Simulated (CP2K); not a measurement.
# C2H9NPSi (SMILES C[N]C[SiH2]P): AM1, part 2 of 2

CP2K 2026.2. The steps go on from the part before.

## 3. The singlet cation at the same level

Input file run.inp:

```
&FORCE_EVAL
 METHOD QUICKSTEP
 &DFT
  CHARGE 1
  MULTIPLICITY 1
  &QS
   METHOD AM1
   EPS_DEFAULT 1.0E-10
   &SE
    &COULOMB
     CUTOFF [angstrom] 50
     RC_RANGE [angstrom] 0
    &END COULOMB
    &EXCHANGE
     CUTOFF [angstrom] 50
     RC_RANGE [angstrom] 0
    &END EXCHANGE
   &END SE
  &END QS
  &POISSON
   PERIODIC NONE
   POISSON_SOLVER ANALYTIC
  &END POISSON
  &SCF
   SCF_GUESS ATOMIC
   EPS_SCF 1.0E-07
   MAX_SCF 30
   &OT ON
    MINIMIZER DIIS
    PRECONDITIONER FULL_ALL
   &END OT
   &OUTER_SCF
    EPS_SCF 1.0E-07
    MAX_SCF 5
   &END OUTER_SCF
  &END SCF
  &PRINT
   &MOMENTS
    PERIODIC F
    REFERENCE COM
    MAX_MOMENT 1
   &END MOMENTS
   &MO_CUBES
    NLUMO 5
    NHOMO -1
    WRITE_CUBE F
   &END MO_CUBES
   &HIRSHFELD OFF
   &END HIRSHFELD
  &END PRINT
 &END DFT
 &SUBSYS
  &CELL
   ABC [angstrom] 13.1 12 12.6
   PERIODIC NONE
  &END CELL
  &COORD
   UNIT bohr
   C     -1.8324107     1.6865995     2.8036922
   N     -2.6314436    -0.4102973     1.3613398
   C     -2.2010585    -0.3274328    -1.2017146
   Si     1.0102854    -2.1226916    -1.5515785
   P      3.9579369     0.4120926     0.1210181
   H     -0.7602179     3.1089207     1.7225421
   H     -0.6908083     1.0282567     4.3971659
   H     -3.5033633     2.6084079     3.6170114
   H     -3.6038967    -1.4459428    -2.2107528
   H     -2.0319658     1.5685105    -2.0404885
   H      1.4079216    -2.7195616    -4.2424729
   H      0.8464461    -4.4459776    -0.0726222
   H      4.0629868     2.0544347    -1.9226641
   H      5.9696070    -0.9952999    -0.7804569
  &END COORD
  &TOPOLOGY
   &CENTER_COORDINATES
   &END CENTER_COORDINATES
  &END TOPOLOGY
 &END SUBSYS
 &PRINT
  &FORCES ON
  &END FORCES
 &END PRINT
&END FORCE_EVAL
&GLOBAL
 PROJECT_NAME run
 RUN_TYPE ENERGY_FORCE
 PRINT_LEVEL MEDIUM
&END GLOBAL
```

Started as:

```sh
OMP_NUM_THREADS=1 cp2k.psmp -i run.inp -o run.out
```

The log of the run:

```text
CP2K| version string:                                       CP2K version 2026.2
 CP2K| Input file name                                                   run.inp

 GLOBAL| Basis set file name                                           BASIS_SET
 GLOBAL| Potential file name                                           POTENTIAL
 GLOBAL| Coordinate file name                                      __STD_INPUT__
 GLOBAL| Method name                                                        CP2K
 GLOBAL| Project name                                                        run
 GLOBAL| Run type                                                   ENERGY_FORCE
 GLOBAL| FFT library                                                       FFTW3
 GLOBAL| Diagonalization library                                       ScaLAPACK
 GLOBAL| Global print level                                               MEDIUM
 GLOBAL| Total number of message passing processes                             1
 GLOBAL| Number of threads for this process                                    1
 GLOBAL| CPU model name                          AMD EPYC 7R43 64-Core Processor

 CELL| Volume [angstrom^3]:                                          1980.720000
 CELL| Vector a [angstrom]:      13.100     0.000     0.000   |a| =    13.100000
 CELL| Vector b [angstrom]:       0.000    12.000     0.000   |b| =    12.000000
 CELL| Vector c [angstrom]:       0.000     0.000    12.600   |c| =    12.600000
 CELL| Angle (b,c), alpha [degree]:                                    90.000000
 CELL| Angle (a,c), beta  [degree]:                                    90.000000
 CELL| Angle (a,b), gamma [degree]:                                    90.000000
 CELL| Numerically orthorhombic:                                             YES
 CELL| Periodicity                                                          NONE

 GENERATE|  Preliminary Number of Bonds generated:                             0
 GENERATE|  Achieved consistency in connectivity generation.

                                   2008 - 2015

 SEMIEMPIRICAL|                             Coulomb Integral cutoff/taper values
 SEMIEMPIRICAL| Cutoff [a.u.]                                             94.486
 SEMIEMPIRICAL| Taper  [a.u.]                                             94.486
 SEMIEMPIRICAL| Range  [a.u.]                                              0.000

 SEMIEMPIRICAL|                            Exchange Integral cutoff/taper values
 SEMIEMPIRICAL| Cutoff [a.u.]                                             94.486
 SEMIEMPIRICAL| Taper  [a.u.]                                             94.486
 SEMIEMPIRICAL| Range  [a.u.]                                              0.000

 ATOMIC KIND INFORMATION

  1. Atomic kind: C                                     Number of atoms:       2

     Orbital Basis Set                                             Carbon_STO-6G

       Number of orbital shell sets:                                           2
       Number of orbital shells:                                               2
       Number of primitive Cartesian functions:                               12
       Number of Cartesian basis functions:                                    4
       Number of spherical basis functions:                                    4
       Norm type:                                                              2

     AE Potential information for                                         Carbon
       Gaussian exponent of the core charge distribution:               3.373250
       Electronic configuration (s p d ...):                       2   2   0   0

  2. Atomic kind: N                                     Number of atoms:       1

     Orbital Basis Set                                           Nitrogen_STO-6G

       Number of orbital shell sets:                                           2
       Number of orbital shells:                                               2
       Number of primitive Cartesian functions:                               12
       Number of Cartesian basis functions:                                    4
       Number of spherical basis functions:                                    4
       Norm type:                                                              2

     AE Potential information for                                       Nitrogen
       Gaussian exponent of the core charge distribution:               3.555556
       Electronic configuration (s p d ...):                       2   3   0   0

  3. Atomic kind: Si                                    Number of atoms:       1

     Orbital Basis Set                                            Silicon_STO-6G

       Number of orbital shell sets:                                           2
       Number of orbital shells:                                               2
       Number of primitive Cartesian functions:                               12
       Number of Cartesian basis functions:                                    4
       Number of spherical basis functions:                                    4
       Norm type:                                                              2

     AE Potential information for                                        Silicon
       Gaussian exponent of the core charge distribution:               1.623245
       Electronic configuration (s p d ...):                       2   2   0   0

  4. Atomic kind: P                                     Number of atoms:       1

     Orbital Basis Set                                         Phosphorus_STO-6G

[... 102 lines left out ...]
  eps_taylor     :   0.10000E-15                  max_taylor     :             4
  ----------------------------------- OT ---------------------------------------

  Step     Update method      Time    Convergence         Total energy    Change
  ------------------------------------------------------------------------------
     1 OT DIIS     0.15E+00    0.0     0.30389601       -23.2453817950 -2.32E+01
     2 OT DIIS     0.15E+00    0.0     0.27607613       -26.6398650579 -3.39E+00
     3 OT DIIS     0.15E+00    0.0     0.17715049       -28.1573021447 -1.52E+00
[... 26 lines of this table left out ...]
    30 OT DIIS     0.15E+00    0.0     0.00061009       -28.9586915954 -1.31E-05

  Leaving inner SCF loop after reaching    30 steps.

  Core-core repulsion energy [eV]:                           2247.57980581820311
  Core Hamiltonian energy [eV]:                             -1185.93041844862159
  Two-electron integral energy [eV]:                        -3699.31092071158537
  Electronic energy [eV]:                                   -3035.58587880441382

  Total energy [eV]:                                         -788.00607298621094

  Atomic reference energy [eV]:                               798.07834466798511
  Heat of formation [kcal/mol]:                               232.27212129631047

  outer SCF iter =    1 RMS gradient =   0.61E-03 energy =        -28.9586915954

  ----------------------------------- OT ---------------------------------------
  Minimizer      : DIIS                : direct inversion
                                         in the iterative subspace
                                         using   7 DIIS vectors
                                         safer DIIS on
  Preconditioner : FULL_ALL            : diagonalization, state selective
  Precond_solver : DEFAULT
  stepsize       :    0.15000000                  energy_gap     :    0.08000000
  eps_taylor     :   0.10000E-15                  max_taylor     :             4
  ----------------------------------- OT ---------------------------------------

  Step     Update method      Time    Convergence         Total energy    Change
  ------------------------------------------------------------------------------
     1 OT DIIS     0.15E+00    0.1     0.00067608       -28.9587076350 -1.60E-05
     2 OT DIIS     0.15E+00    0.0     0.00042344       -28.9587318055 -2.42E-05
     3 OT DIIS     0.15E+00    0.0     0.00009803       -28.9587480153 -1.62E-05
[... 7 lines of this table left out ...]
    11 OT DIIS     0.15E+00    0.0     0.00000003       -28.9587491560 -2.44E-12

  *** SCF run converged in    11 steps ***

  Core-core repulsion energy [eV]:                           2247.57980581820311
  Core Hamiltonian energy [eV]:                             -1185.96976536454599
  Two-electron integral energy [eV]:                        -3699.23535948455719
  Electronic energy [eV]:                                   -3035.58744510682482

  Total energy [eV]:                                         -788.00763928862148

  Atomic reference energy [eV]:                               798.07834466798511
  Heat of formation [kcal/mol]:                               232.23600150179314

  outer SCF iter =    2 RMS gradient =   0.34E-07 energy =        -28.9587491560
  outer SCF loop converged in   2 iterations or   41 steps

 POPULATION ANALYSIS

  # Atom   Element   Kind        Atomic population                    Net charge
       1      C         1                 4.265579                     -0.265579
       3      C         1                 4.444052                     -0.444052
       2      N         2                 4.803317                      0.196683
[... 10 lines of this table left out ...]
      14      H         5                 0.839489                      0.160511
 # Total charge                          30.000000                      1.000000

 SE_DIPOLE| Dipole type                                             non-periodic
 SE_DIPOLE| Moment [a.u.]           1.33644662      -0.33459376       0.82975807
 SE_DIPOLE| Moment [Debye]          3.39690815      -0.85045243       2.10903445
 SE_DIPOLE| Derivative [a.u.]       0.00000000       0.00000000       0.00000000

 *** WARNING in qs_scf_post_se.F:140 :: Printing of MO cube files not ***
 *** implemented for Semi-Empirical method.                           ***

 ENERGY| Total FORCE_EVAL ( QS ) energy [hartree]            -28.958749155962600

 FORCES| Atomic forces [hartree/bohr]
 FORCES|   Atom     x               y               z               |f|
 FORCES|      1 -8.71818886E-03 -1.91286862E-02 -2.49386522E-02   3.26167108E-02
 FORCES|      2  9.21483798E-03  1.55753940E-02 -2.07411306E-02   2.75263626E-02
 FORCES|      3 -1.70678405E-02  5.52953477E-03  4.86303627E-02   5.18343430E-02
[... 11 lines of this table left out ...]
 FORCES| Sum    -1.27675648E-15 -1.97758476E-16 -2.70616862E-16
 FORCES| Total atomic force                                       1.32001856E-15

 MEMORY| Estimated peak process memory [MiB]                                 188

 -------------------------------------------------------------------------------
 ----                             MULTIGRID INFO                            ----
 -------------------------------------------------------------------------------
 total grid count     :          2970              cutoff [a.u.]            1.00

 -------------------------------------------------------------------------------
 -                                                                             -
 -                                T I M I N G                                  -
 -                                                                             -
 -------------------------------------------------------------------------------
 SUBROUTINE                       CALLS  ASD         SELF TIME        TOTAL TIME
                                MAXIMUM       AVERAGE  MAXIMUM  AVERAGE  MAXIMUM
 CP2K                                 1  1.0    0.009    0.009    1.011    1.011
 qs_forces                            1  2.0    0.000    0.000    0.987    0.987
 qs_energies                          1  3.0    0.000    0.000    0.979    0.979
 scf_env_do_scf                       1  4.0    0.000    0.000    0.971    0.971
 scf_env_do_scf_inner_loop           41  5.0    0.005    0.005    0.937    0.937
 qs_scf_new_mos                      41  6.0    0.001    0.001    0.849    0.849
 qs_scf_loop_do_ot                   41  7.0    0.000    0.000    0.848    0.848
 ot_scf_mini                         41  8.0    0.001    0.001    0.809    0.809
 dbcsr_multiply_generic             881 11.2    0.037    0.037    0.726    0.726
 ot_mini                             41  9.0    0.000    0.000    0.553    0.553
 qs_ot_get_derivative                41 10.0    0.001    0.001    0.422    0.422
 make_m2s                          1762 12.2    0.022    0.022    0.347    0.347
 qs_ot_get_derivative_diag           29 11.0    0.001    0.001    0.241    0.241
 make_images                       1762 13.2    0.055    0.055    0.206    0.206
 qs_ot_get_p                         43  8.9    0.000    0.000    0.189    0.189
 -------------------------------------------------------------------------------

 -------------------------------------------------------------------------------
```

It took 2.5 s on 1 thread of AMD EPYC 7R43 (Zen 3), shared host; peak memory 0.18 GiB.

## 4. Summary of results

The summary covers parts 1 to 2.

At AM1:

| quantity | value |
| --- | --- |
| doublet C2H9NPSi: total energy | -29.26792 Eh |
| doublet C2H9NPSi: dipole moment | 3.54 D |
| doublet C2H9NPSi: heat of formation at this unrelaxed shape | 38.2 kcal/mol |
| doublet C2H9NPSi: largest force on an atom | 1.872 eV/Å |
| singlet cation: total energy | -28.95875 Eh |
| singlet cation: heat of formation at this unrelaxed shape | 232.2 kcal/mol |
| singlet cation: largest force on an atom | 2.665 eV/Å |
| vertical ionisation energy (to the singlet cation) | 8.413 eV |

What this shows: Removing an electron at fixed nuclei costs 8.41 eV (812 kJ/mol). The largest force (doublet C2H9NPSi) is 1.87 eV/Å: the shape isn't a stationary point for this species at this level. Only the singlet of the ionised species was computed; a triplet could lie lower.
